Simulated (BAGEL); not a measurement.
# triplet CH5AsS: levels of theory compared

Wanted: a comparison of 3 runs (UHF/STO-3G, ROHF/6-31G*, UHF/6-31G*) of triplet CH5AsS. 

The calculation is run with BAGEL 1.2.2.

## Step 1: The system as given

CH5AsS has 8 atoms, charge 0, and is taken as a triplet. As SMILES of the parent species, `CS[AsH2]`. The shape is that of a PBE0-D4/def2-TZVP optimisation. This is one conformer, not always the lowest. That shape belongs to the parent species and isn't relaxed for this state.

Bond lengths: C1–S2 1.810 Å, S2–As3 2.233 Å, C1–H4 1.090 Å, C1–H5 1.090 Å, C1–H6 1.091 Å, As3–H7 1.524 Å, As3–H8 1.524 Å. Angles: C1–S2–As3 99.1°, S2–C1–H4 111.5°, S2–C1–H5 111.5°, S2–C1–H6 106.0°, S2–As3–H7 96.4°, S2–As3–H8 96.3°, H4–C1–H5 110.0°, H4–C1–H6 108.8°, H5–C1–H6 108.8°, H7–As3–H8 91.8°.

## Step 2: A single-point energy at UHF/STO-3G (density fitting with qzvpp-jkfit) (run 1)

The input, input.json:

```json
{ "bagel" : [

{
  "title" : "molecule",
  "basis" : "sto-3g",
  "df_basis" : "qzvpp-jkfit",
  "angstrom" : true,
  "geometry" : [
    { "atom" : "C", "xyz" : [   -0.755200,    1.116500,   -0.422600 ] },
    { "atom" : "S", "xyz" : [   -0.246700,    0.110400,    0.993400 ] },
    { "atom" : "As", "xyz" : [    1.036600,   -1.375800,   -0.070800 ] },
    { "atom" : "H", "xyz" : [   -1.316700,    0.529500,   -1.148900 ] },
    { "atom" : "H", "xyz" : [    0.099700,    1.589000,   -0.905200 ] },
    { "atom" : "H", "xyz" : [   -1.406200,    1.894300,   -0.020700 ] },
    { "atom" : "H", "xyz" : [    2.210200,   -1.310700,    0.898900 ] },
    { "atom" : "H", "xyz" : [    0.470500,   -2.610200,    0.620000 ] }
  ]
},
{ "title" : "uhf", "nopen" : 2 },
{ "title" : "print", "file" : "orbitals.molden", "orbitals" : true }

]}
```

Command:

```bash
$ BAGEL_NUM_THREADS=1 BAGEL input.json > input.out
```

The log of the run:

```text
* using 1 threads per process

  ===============================================================
  ===============================================================

  *** Geometry ***

  { "atom" : "C", "xyz" : [     -1.427121,      2.109879,     -0.798598 ] },
  { "atom" : "S", "xyz" : [     -0.466195,      0.208626,      1.877254 ] },
  { "atom" : "As", "xyz" : [      1.958890,     -2.599885,     -0.133793 ] },
  { "atom" : "H", "xyz" : [     -2.488202,      1.000610,     -2.171106 ] },
  { "atom" : "H", "xyz" : [      0.188406,      3.002775,     -1.710580 ] },
  { "atom" : "H", "xyz" : [     -2.657333,      3.579708,     -0.039117 ] },
  { "atom" : "H", "xyz" : [      4.176673,     -2.476864,      1.698675 ] },
  { "atom" : "H", "xyz" : [      0.889116,     -4.932563,      1.171630 ] },

  Number of auxiliary basis functions:      559

  Since a DF basis is specified, we compute 2- and 3-index integrals:
    o Being stored without compression. Storage requirement is 0.006 GB

  Number of basis functions:       37
  Number of electrons      :       60

    * METHOD: MOLECULE                             0.25

  *** Open-shell HF ***

  === Nuclear Repulsion ===
   253.8151840346

      * DIIS with orbital gradients will be used.

  === UHF iteration (sto-3g) ===
      0      -2642.54333773          0.01412575           0.08
      1      -2642.58503308          0.00411812           0.08
      2      -2642.59007182          0.00144323           0.08
      3      -2642.59114093          0.00059459           0.08
      4      -2642.59164392          0.00015128           0.08
      5      -2642.59178059          0.00004688           0.08
      6      -2642.59181494          0.00001824           0.08
      7      -2642.59182121          0.00000669           0.08
      8      -2642.59182184          0.00000222           0.08
      9      -2642.59182186          0.00000166           0.08
     10      -2642.59182188          0.00000120           0.08
     11      -2642.59182188          0.00000068           0.08
     12      -2642.59182188          0.00000034           0.08
     13      -2642.59182188          0.00000017           0.08
     14      -2642.59182188          0.00000011           0.08
     15      -2642.59182188          0.00000004           0.08
     16      -2642.59182188          0.00000001           0.08
     17      -2642.59182188          0.00000001           0.08
    * SCF iteration converged.

    * S^2 (UHF) is 2.0139

    * Permanent dipole moment:
           (    0.883308,    -1.084646,    -0.483115) a.u.

    * METHOD: UHF                                  1.53

    * METHOD: PRINT                                0.00

  ===============================================================
```

Wall time 1.9 s (1 thread of Arm Neoverse V1, shared host).

## Step 3: The energy at ROHF/6-31G(d) (density fitting with qzvpp-jkfit, spherical functions) (run 2)

input.json: that of step 2 with these lines changed.

```diff
@@ -4,5 +4,5 @@
   "title" : "molecule",
-  "basis" : "sto-3g",
+  "basis" : "6-31gs.json",
   "df_basis" : "qzvpp-jkfit",
-  "angstrom" : true,
+  "angstrom" : "true",
   "geometry" : [
@@ -18,4 +18,4 @@
 },
-{ "title" : "uhf", "nopen" : 2 },
-{ "title" : "print", "file" : "orbitals.molden", "orbitals" : true }
+{ "title" : "rohf", "nopen" : 2 },
+{ "title" : "print", "file" : "orbitals.molden", "orbitals" : "true" }
```

The basis set 6-31G* is read from a file made from the Basis Set Exchange's data (not shown).

Command:

```bash
$ BAGEL_NUM_THREADS=1 BAGEL input.json > input.out
```

The log of the run:

```text
* using 1 threads per process

  ===============================================================
  ===============================================================

  *** Geometry ***

  { "atom" : "C", "xyz" : [     -1.427121,      2.109879,     -0.798598 ] },
  { "atom" : "S", "xyz" : [     -0.466195,      0.208626,      1.877254 ] },
  { "atom" : "As", "xyz" : [      1.958890,     -2.599885,     -0.133793 ] },
  { "atom" : "H", "xyz" : [     -2.488202,      1.000610,     -2.171106 ] },
  { "atom" : "H", "xyz" : [      0.188406,      3.002775,     -1.710580 ] },
  { "atom" : "H", "xyz" : [     -2.657333,      3.579708,     -0.039117 ] },
  { "atom" : "H", "xyz" : [      4.176673,     -2.476864,      1.698675 ] },
  { "atom" : "H", "xyz" : [      0.889116,     -4.932563,      1.171630 ] },

  Number of auxiliary basis functions:      559

  Since a DF basis is specified, we compute 2- and 3-index integrals:
    o Being stored without compression. Storage requirement is 0.024 GB

  Number of basis functions:       74
  Number of electrons      :       60

    * METHOD: MOLECULE                             0.35

  *** Open-shell HF ***

  === Nuclear Repulsion ===
   253.8151840346

      * DIIS with orbital gradients will be used.

  === ROHF iteration (6-31gs.json) ===
      0      -2671.94855553          0.01936403           0.17
      1      -2672.01285113          0.00788100           0.17
      2      -2672.02328408          0.00395357           0.17
      3      -2672.02570997          0.00118336           0.17
      4      -2672.02643052          0.00028714           0.17
      5      -2672.02653714          0.00010646           0.17
      6      -2672.02655841          0.00004303           0.17
      7      -2672.02656641          0.00002479           0.17
      8      -2672.02656856          0.00001291           0.17
      9      -2672.02656947          0.00000471           0.17
     10      -2672.02656980          0.00000266           0.17
     11      -2672.02656996          0.00000135           0.17
     12      -2672.02656997          0.00000090           0.17
     13      -2672.02657001          0.00000073           0.17
     14      -2672.02657003          0.00000061           0.17
     15      -2672.02657004          0.00000046           0.17
     16      -2672.02657005          0.00000028           0.17
     17      -2672.02657006          0.00000016           0.17
     18      -2672.02657006          0.00000008           0.17
     19      -2672.02657006          0.00000004           0.17
     20      -2672.02657006          0.00000002           0.17
     21      -2672.02657005          0.00000001           0.17
     22      -2672.02657005          0.00000001           0.17
    * SCF iteration converged.

    * S^2 (ROHF) is 2.0000

    * Permanent dipole moment:
           (    0.988763,    -1.283067,    -0.239766) a.u.

    * METHOD: ROHF                                 4.17

    * METHOD: PRINT                                0.01

  ===============================================================
```

It took 4.8 s on 1 thread of Arm Neoverse V1, shared host; peak memory 0.13 GiB.

## Step 4: A single-point energy at UHF/6-31G(d) (density fitting with qzvpp-jkfit, spherical functions) (run 3)

input.json: that of step 3 with these lines changed.

```diff
@@ -6,3 +6,3 @@
   "df_basis" : "qzvpp-jkfit",
-  "angstrom" : "true",
+  "angstrom" : true,
   "geometry" : [
@@ -18,4 +18,4 @@
 },
-{ "title" : "rohf", "nopen" : 2 },
-{ "title" : "print", "file" : "orbitals.molden", "orbitals" : "true" }
+{ "title" : "uhf", "nopen" : 2 },
+{ "title" : "print", "file" : "orbitals.molden", "orbitals" : true }
```

The basis set 6-31G* is read from a file made from the Basis Set Exchange's data (not shown).

Command:

```bash
$ BAGEL_NUM_THREADS=1 BAGEL input.json > input.out
```

The log of the run:

```text
* using 1 threads per process

  ===============================================================
  ===============================================================

  *** Geometry ***

  { "atom" : "C", "xyz" : [     -1.427121,      2.109879,     -0.798598 ] },
  { "atom" : "S", "xyz" : [     -0.466195,      0.208626,      1.877254 ] },
  { "atom" : "As", "xyz" : [      1.958890,     -2.599885,     -0.133793 ] },
  { "atom" : "H", "xyz" : [     -2.488202,      1.000610,     -2.171106 ] },
  { "atom" : "H", "xyz" : [      0.188406,      3.002775,     -1.710580 ] },
  { "atom" : "H", "xyz" : [     -2.657333,      3.579708,     -0.039117 ] },
  { "atom" : "H", "xyz" : [      4.176673,     -2.476864,      1.698675 ] },
  { "atom" : "H", "xyz" : [      0.889116,     -4.932563,      1.171630 ] },

  Number of auxiliary basis functions:      559

  Since a DF basis is specified, we compute 2- and 3-index integrals:
    o Being stored without compression. Storage requirement is 0.024 GB

  Number of basis functions:       74
  Number of electrons      :       60

    * METHOD: MOLECULE                             0.34

  *** Open-shell HF ***

  === Nuclear Repulsion ===
   253.8151840346

      * DIIS with orbital gradients will be used.

  === UHF iteration (6-31gs.json) ===
      0      -2671.94855553          0.01936403           0.17
      1      -2672.01938564          0.00779801           0.17
      2      -2672.03078187          0.00390293           0.17
      3      -2672.03326794          0.00118600           0.17
      4      -2672.03431185          0.00031698           0.17
      5      -2672.03441391          0.00011916           0.17
      6      -2672.03445723          0.00004049           0.17
      7      -2672.03446559          0.00002219           0.17
      8      -2672.03446866          0.00001224           0.17
      9      -2672.03447039          0.00000567           0.17
[... 13 lines of this table left out ...]
     23      -2672.03447080          0.00000001           0.17
     24      -2672.03447080          0.00000001           0.17
     25      -2672.03447080          0.00000001           0.17
     26      -2672.03447080          0.00000001           0.17
    * SCF iteration converged.

    * S^2 (UHF) is 2.0247

    * Permanent dipole moment:
           (    0.983492,    -1.277113,    -0.233618) a.u.

    * METHOD: UHF                                  4.82

    * METHOD: PRINT                                0.01

  ===============================================================
```

Run time: 5.4 s. Hardware: 1 thread of Arm Neoverse V1, shared host; peak memory 0.13 GiB.

## Step 5: Overview of the runs

```tsv
run	level	energy (Eh)	dipole moment (D)	⟨S²⟩	wall time
1	UHF/STO-3G (density fitting with qzvpp-jkfit)	-2642.591822	3.76	2.014	1.9 s
2	ROHF/6-31G* (density fitting with qzvpp-jkfit, spherical functions)	-2672.026570	4.16	2.000	4.8 s
3	UHF/6-31G* (density fitting with qzvpp-jkfit, spherical functions)	-2672.034471	4.14	2.025	5.4 s
```

## Step 6: Outcome

```
            quantity           value
 run 3: total energy  -2672.03447 Eh
run 3: dipole moment          4.14 D
         run 3: ⟨S²⟩           2.025
```

What this shows: The dipole moment (its size) runs from 3.76 D (UHF/STO-3G) to 4.16 D (ROHF/6-31G*). The two ends differ in method and basis. In run 1 the basis is minimal, so the values are rough. All runs together took 12 s, the longest 5.4 s.
